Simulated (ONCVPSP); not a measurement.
# Ag: variants of one ONCV potential, part 2 of 2

One potential is built and tested. Then one design choice at a time is changed, to learn what it costs or gains.

ONCVPSP 4.0.1; first potential BLYP, fully relativistic. Earlier steps stand in the parts before.

## 6. Variant: d: qcut 8.8 → 7.3 1/bohr

Contents of Ag.dat:

```
# ATOM AND REFERENCE CONFIGURATION
# atsym  z   nc   nv     iexc    psfile
  Ag 47.00    8    3  -106131      upf
#
#   n    l    f
    1    0    2.00
    2    0    2.00
    2    1    6.00
    3    0    2.00
    3    1    6.00
    3    2   10.00
    4    0    2.00
    4    1    6.00
    4    2   10.00
    5    0    0.50
    5    1    0.50
#
# PSEUDOPOTENTIAL AND OPTIMIZATION
# lmax
    2
#
#   l,   rc,      ep,       ncon, nbas, qcut
    0    2.05    0.00    4    8    3.10
    1    4.00    0.00    5    8    2.30
    2    1.20    0.00    4    8    7.30
#
# LOCAL POTENTIAL
# lloc, lpopt,  rc(5),   dvloc0
    2    5    1.20    0.00
#
# VANDERBILT-KLEINMAN-BYLANDER PROJECTORs
# l, nproj, debl
    0    2    1.50
    1    1    1.40
    2    0    1.50
#
# MODEL CORE CHARGE
# icmod, fcfact, rcfact
    1    0.25    0.00
#
# LOG DERIVATIVE ANALYSIS
# epsh1, epsh2, depsh
   -2.00    5.00    0.02
#
# OUTPUT GRID
# rlmax, drl
    6.00    0.01
#
# TEST CONFIGURATIONS
# ncnf
    4
# nvcnf
#   n    l    f
    3
    4    2   10.00
    5    0    1.00
    5    1    0.00
#
    3
    4    2   10.00
    5    0    0.00
    5    1    0.00
#
    3
    4    2    9.00
    5    0    0.00
    5    1    0.00
#
    3
    4    2    9.00
    5    0    1.00
    5    1    0.00
#
```

The run is started by

```
oncvpspr.x < Ag.dat > Ag.out
```

What the program wrote to Ag.out (without the consistency checks and plot data):

```text
ONCVPSP  (Optimized Norm-Conservinng Vanderbilt PSeudopotential)
relativistic version 4.0.1

[... all-electron levels as in step 2 ...]

Begin loop to  construct optimized pseudo wave functions
and semi-local pseudopoentials for all angular momenta

   Wellstate for l =  0  n =  6 kap= -1
     eigenvalue =   1.3093
     asymptotic potential =   1.8093
     half-point radius =  3.4241

Calculating optimized projector #   1

 for l=   0

    Fraction of norm inside rc  0.184275
    Optimizing pswf for qcut=   3.09 a_B^-1,  ecut=   4.78 Ha
    Residual kinetic energy error=  2.92D-04 Ha

    Energy error per electron        Cutoff
         Ha          eV             Ha
         0.01000     0.27211        2.55
         0.00100     0.02721        4.02
         0.00010     0.00272        8.23
         0.00001     0.00027       37.19

Calculating optimized projector #   2

 for l=   0

    Fraction of norm inside rc  0.233451
    Optimizing pswf for qcut=   3.09 a_B^-1,  ecut=   4.78 Ha
    Residual kinetic energy error=  1.52D-02 Ha

    Energy error per electron        Cutoff
         Ha          eV             Ha
         0.01000     0.27211        7.30
         0.00100     0.02721       47.26
         0.00010     0.00272       57.06
         0.00001     0.00027       74.10

Calculating optimized projector #   1

 for l=   1

    Fraction of norm inside rc  0.374651
    Optimizing pswf for qcut=   2.30 a_B^-1,  ecut=   2.65 Ha
    Residual kinetic energy error=  7.16D-05 Ha

    Energy error per electron        Cutoff
         Ha          eV             Ha
         0.01000     0.27211        0.51
         0.00100     0.02721        0.90
         0.00010     0.00272        2.35
         0.00001     0.00027        9.60

Calculating optimized projector #   1

 for l=   1

    Fraction of norm inside rc  0.417106
    Optimizing pswf for qcut=   2.30 a_B^-1,  ecut=   2.65 Ha
    Residual kinetic energy error=  6.03D-05 Ha

    Energy error per electron        Cutoff
         Ha          eV             Ha
         0.01000     0.27211        0.56
         0.00100     0.02721        1.01
         0.00010     0.00272        1.98
         0.00001     0.00027        9.45

Calculating optimized projector #   1

 for l=   2

    Fraction of norm inside rc  0.440130
    Optimizing pswf for qcut=   7.28 a_B^-1,  ecut=  26.52 Ha
    Residual kinetic energy error=  5.32D-03 Ha

    Energy error per electron        Cutoff
         Ha          eV             Ha
         0.01000     0.27211       24.44
         0.00100     0.02721       51.28
         0.00010     0.00272      150.04
         0.00001     0.00027      172.87

Calculating optimized projector #   1

 for l=   2

    Fraction of norm inside rc  0.453961
    Optimizing pswf for qcut=   7.28 a_B^-1,  ecut=  26.52 Ha
    Residual kinetic energy error=  6.07D-03 Ha

    Energy error per electron        Cutoff
         Ha          eV             Ha
         0.01000     0.27211       24.78
         0.00100     0.02721       54.49
         0.00010     0.00272      152.14
         0.00001     0.00027      174.54

Construct Vanderbilt / Kleinmman-Bylander projectors

B matrix Hermiticity error, ll=  0  kap= -1
   1   2    8.5502D-05

  Orthonormal projector coefficients  9.2393E+00  1.5450E+00

 Orthonormal scalar projector coefficients, l =  1
  2.4877E+00  8.0612E-04

 Orthonormal spin-orbit projector coefficients, l =  1
 -1.2506E-01  3.2070E-02

 Orthonormal scalar projector coefficients, l =  2

 Orthonormal spin-orbit projector coefficients, l =  2

Model core correction analysis
  based on d2Exc/dn_idn_j

d2excae - all-electron derivatives

   -1.477308D-02   -5.647573D-03   -2.076826D-03
   -5.609066D-03   -1.628309D-02   -9.328925D-03
   -1.997624D-03   -8.699660D-03   -5.911756D-03

d2excps - pseudofunction derivatives with no core correction

   -2.808578D-02   -8.387384D-03   -3.064575D-03
   -8.323320D-03   -2.142045D-02   -1.211375D-02
   -2.933383D-03   -1.107005D-02   -7.468295D-03

rms 2nd derivative error    5.122308E-03

Polynomial model core charge

d2excps - pseudofunction derivatives with core correction

   -2.084463D-02   -7.517619D-03   -2.822705D-03
   -7.453666D-03   -2.042566D-02   -1.176010D-02
   -2.691446D-03   -1.071564D-02   -7.319991D-03

rms 2nd derivative error    2.865889E-03

Pseudoatom total energy  -37.558550

Diagnostic tests using Vanderbilt-Kleinman-Bylander pseudopotentials
  relativistic with J = L +/- 1/2 projectors

   l  kap   rcore       rmatch      e in        delta e    norm test   slope test

   0  -1   2.0595053   2.1220363  -0.1906843   0.0000000   1.0000275   1.0000210
   0  -1   2.0595053   2.1220363   1.3093157   0.0000046   1.0001583   1.0001583

   1  -2   4.0007257   4.1221964  -0.0456422  -0.0000001   0.9999999   1.0000056
   1   1   4.0007257   4.1221964  -0.0504778   0.0000001   1.0000003   0.9999985

   2  -3   1.2021112   1.2386099  -0.2997313  -0.0081257   0.9984158   0.9699619
   2   2   1.2021112   1.2386099  -0.3203328   0.0124758   1.0022044   1.0452851

Diagnostic tests using Vanderbilt-Kleinman-Bylander pseudopotentials
  relativistic with scalar and spin-orbit non-local projectors

   l  kap   rcore       rmatch      e in        delta e    norm test   slope test

   0  -1   2.0595053   2.1220363  -0.1906843   0.0000000   1.0000275   1.0000210
   0  -1   2.0595053   2.1220363   1.3093157   0.0000046   1.0001583   1.0001583

   1  -2   4.0007257   4.1221964  -0.0456422  -0.0000558   0.9998149   0.9938511
   1   1   4.0007257   4.1221964  -0.0504778  -0.0000665   0.9998713   0.9955454

   2  -3   1.2021112   1.2386099  -0.2997313  -0.0081257   0.9984158   0.9699619
   2   2   1.2021112   1.2386099  -0.3203328   0.0124758   1.0022044   1.0452851

Ghost test for J = L + 1/2

 Testing for bound ghosts
   n   l    E NL Schr. Eq   E Basis Diag.   E Cutoff

       0                       -1.427580     61.23  WARNING - GHOST(-)
   1   0       -0.190684       -0.176845     61.23

       1                       -1.220590     13.82  WARNING - GHOST(-)
   2   1       -0.045642       -0.043434     13.82

 Testing for highly-localized positive-energy ghosts
       l    <radius>/rc     E Basis Diag.   E Cutoff

Ghost test for J = L - 1/2

 Testing for bound ghosts
   n   l    E NL Schr. Eq   E Basis Diag.   E Cutoff

       0                       -1.427580     61.23  WARNING - GHOST(-)
   1   0       -0.190684       -0.176845     61.23

       1                       -1.044049     13.82  WARNING - GHOST(-)
   2   1       -0.050478       -0.048727     13.82

 Testing for highly-localized positive-energy ghosts
       l    <radius>/rc     E Basis Diag.   E Cutoff

Test configuration 0

   n   l kap    f        eae           eps        diff
   1   0  -1  2.0000 -930.52438487
   2   0  -1  2.0000 -137.00201654
   2   1  -2  4.0000 -120.88223012
   2   1   1  2.0000 -127.32891064
   3   0  -1  2.0000  -25.13696854
   3   1  -2  4.0000  -20.15206356
   3   1   1  2.0000  -21.28948866
   3   2  -3  6.0000  -13.10804698
   3   2   2  4.0000  -13.33713299
   4   0  -1  2.0000   -3.52620073
   4   1  -2  4.0000   -2.12756644
   4   1   1  2.0000   -2.31551050
   4   2  -3  6.0000   -0.29973132   -0.30785703   -8.13E-03
   4   2   2  4.0000   -0.32033281   -0.30785703    1.25E-02
   5   0  -1  0.5000   -0.19068432   -0.19068431    6.54E-09
   5   1  -2  0.3333   -0.04564217   -0.04564226   -8.30E-08
   5   1   1  0.1667   -0.05047780   -0.05047774    6.08E-08

    Total energies and differences
      AE_ref= -5.31775524E+03  AE_tst= -5.31775524E+03  dif=  0.00E+00
      PS_ref= -3.75585504E+01  PS_tst= -3.75585504E+01  dif= -3.55E-14
      PSP excitation error=  3.55E-14

Test configuration 1

   n   l kap    f        eae           eps        diff
   1   0  -1  2.0000 -930.48598149
   2   0  -1  2.0000 -136.96478554
   2   1  -2  4.0000 -120.84496378
   2   1   1  2.0000 -127.29161998
   3   0  -1  2.0000  -25.09928625
   3   1  -2  4.0000  -20.11438516
   3   1   1  2.0000  -21.25182010
   3   2  -3  6.0000  -13.07047316
   3   2   2  4.0000  -13.29956467
   4   0  -1  2.0000   -3.48748009
   4   1  -2  4.0000   -2.08854168
   4   1   1  2.0000   -2.27658078
   4   2  -3  6.0000   -0.26154315   -0.27003365   -8.49E-03
   4   2   2  4.0000   -0.28204281   -0.27003365    1.20E-02
   5   0  -1  1.0000   -0.16370327   -0.16357194    1.31E-04
   5   1  -2  0.0000   -0.02723625   -0.02723625    0.00E+00
   5   1   1  0.0000   -0.03131017   -0.03131017    0.00E+00

    Total energies and differences
      AE_ref= -5.31775524E+03  AE_tst= -5.31782480E+03  dif= -6.96E-02
      PS_ref= -3.75585504E+01  PS_tst= -3.76281010E+01  dif= -6.96E-02
      PSP excitation error= -9.58E-06

Test configuration 2

   n   l kap    f        eae           eps        diff
   1   0  -1  2.0000 -930.78979218
   2   0  -1  2.0000 -137.26440887
   2   1  -2  4.0000 -121.14478999
   2   1   1  2.0000 -127.59154602
   3   0  -1  2.0000  -25.40016321
   3   1  -2  4.0000  -20.41526000
   3   1   1  2.0000  -21.55266526
   3   2  -3  6.0000  -13.37099526
   3   2   2  4.0000  -13.60007012
   4   0  -1  2.0000   -3.79172785
   4   1  -2  4.0000   -2.39390650
   4   1   1  2.0000   -2.58160032
   4   2  -3  6.0000   -0.56443733   -0.57223118   -7.79E-03
   4   2   2  4.0000   -0.58527823   -0.57223118    1.30E-02
   5   0  -1  0.0000   -0.42150992   -0.42150992    0.00E+00
   5   1  -2  0.0000   -0.23559284   -0.23559284    0.00E+00
   5   1   1  0.0000   -0.24521384   -0.24521384    0.00E+00

    Total energies and differences
      AE_ref= -5.31775524E+03  AE_tst= -5.31753547E+03  dif=  2.20E-01
      PS_ref= -3.75585504E+01  PS_tst= -3.73385164E+01  dif=  2.20E-01
      PSP excitation error= -2.64E-04

Test configuration 3

psatom_r: WARNING lschvkbb convergence error n,l,kap,iter=   2   1  -2

ea(ii),et,emin,emax -4.985484E-02 -5.484033E-02 -5.484033E-02 -5.484033E-02
run_config_r: WARNING for fully non-local PS atom,
 WARNING no output for configuration 4

Test configuration 4

   n   l kap    f        eae           eps        diff
   1   0  -1  2.0000 -930.95926986
   2   0  -1  2.0000 -137.44334441
   2   1  -2  4.0000 -121.32319668
   2   1   1  2.0000 -127.76971695
   3   0  -1  2.0000  -25.57605462
   3   1  -2  4.0000  -20.59114299
   3   1   1  2.0000  -21.72863554
   3   2  -3  6.0000  -13.54773608
   3   2   2  4.0000  -13.77685434
   4   0  -1  2.0000   -3.95433859
   4   1  -2  4.0000   -2.54951952
   4   1   1  2.0000   -2.73940231
   4   2  -3  5.4000   -0.69329505   -0.70705153   -1.38E-02
   4   2   2  3.6000   -0.71557112   -0.70705153    8.52E-03
   5   0  -1  1.0000   -0.47239230   -0.47128384    1.11E-03
   5   1  -2  0.0000   -0.26854038   -0.26854038    0.00E+00
   5   1   1  0.0000   -0.27997505   -0.27997505    0.00E+00

    Total energies and differences
      AE_ref= -5.31775524E+03  AE_tst= -5.31734581E+03  dif=  4.09E-01
      PS_ref= -3.75585504E+01  PS_tst= -3.71469040E+01  dif=  4.12E-01
      PSP excitation error= -2.22E-03
```

It took 6.4 s on 1 thread, shared host.

1 test gave no usable energy difference (4d9 5s0 5p0).

Energies count from the reference configuration 4d10 5s0.5 5p0.5; the error is all-electron less pseudo.

```csv
valence configuration,charge,ΔE all-electron (eV),error AE − PS (meV)
4d10 5s1 5p0,0,-1.893,-0.3
4d10 5s0 5p0,+1,5.980,-7.2
4d9 5s1 5p0,+1,11.141,-60
```

With this change the loose cutoff goes from 34 Ha to 54 Ha, the largest error in the tests that it solved is -60 meV (4d9 5s1 5p0) and a bound ghost remains (s, p3/2, p1/2).

## 7. Comparison

This closing draws on all 2 parts.

Cutoffs, loose and tight: the cutoffs (Ha) at which the residual kinetic energy of the hardest occupied pseudo-wave falls to 1 and 0.1 mHa per electron; empty and scattering waves don't count. The number of plane waves in a given cell goes as the cutoff to the power 3/2; it is given for the loose cutoff, relative to the first potential. Test errors are all-electron less pseudo; runs with another core, reference, functional or relativity have tests of their own. The phase difference is the largest within 0.5 Ha of zero, over the channels with partial waves. The table holds 6 more runs of the series, not printed above.

```tsv
change	outcome	cutoff, loose	cutoff, tight	plane waves, relative	bound ghosts	largest test error (meV)	phase difference near zero (rad)
first potential	generated	34 Ha	42 Ha	1.00	s, p3/2, p1/2	-60 (1 test unsolved)	0.013
d: qcut 8.8 → 7.3 1/bohr	generated	54 Ha	152 Ha	2.07	s, p3/2, p1/2	-60 (1 test unsolved)	0.013
d: nbas 8 → 7	generated	34 Ha	44 Ha	1.02	s, p3/2, p1/2	-59 (1 test unsolved)	0.013
core correction polynomial model core, fcfact 0.92 (was polynomial model core, fcfact 0.25)	generated	34 Ha	42 Ha	1.00	s, p3/2, p1/2	-61 (1 test unsolved)	0.013
s: debl 1.5 → 0.25 Ha	generated	34 Ha	42 Ha	1.00	s, p3/2, p1/2	-7.2 (2 tests unsolved)	0.013
scalar-relativistic	generated	33 Ha	41 Ha	0.99	s, p	-62 (1 test unsolved)	0.007
functional PBE	generated	33 Ha	42 Ha	1.00	s, p3/2, p1/2	-63 (1 test unsolved)	0.013
s: qcut 3.1 → 3 1/bohr	generated	34 Ha	42 Ha	1.00	s, p3/2, p1/2	-59 (1 test unsolved)	0.013
```

In words: 2 of the potentials share the lowest cutoff, 33 Ha; the highest cutoff read, 54 Ha, costs 2.1 times the plane waves. 8 of the 8 potentials written have a bound ghost.

The first potential by itself. A bound ghost (s, p3/2, p1/2) makes it unfit for use: electrons can fall into a state that the atom doesn't have. Already in the reference configuration the 4d level is off by 340 meV: its channel is the local one, which carries no spin-orbit splitting. By total energies transferability is fair where solved: the largest error is 60 meV on 11.1 eV, for 4d9 5s1 5p0.
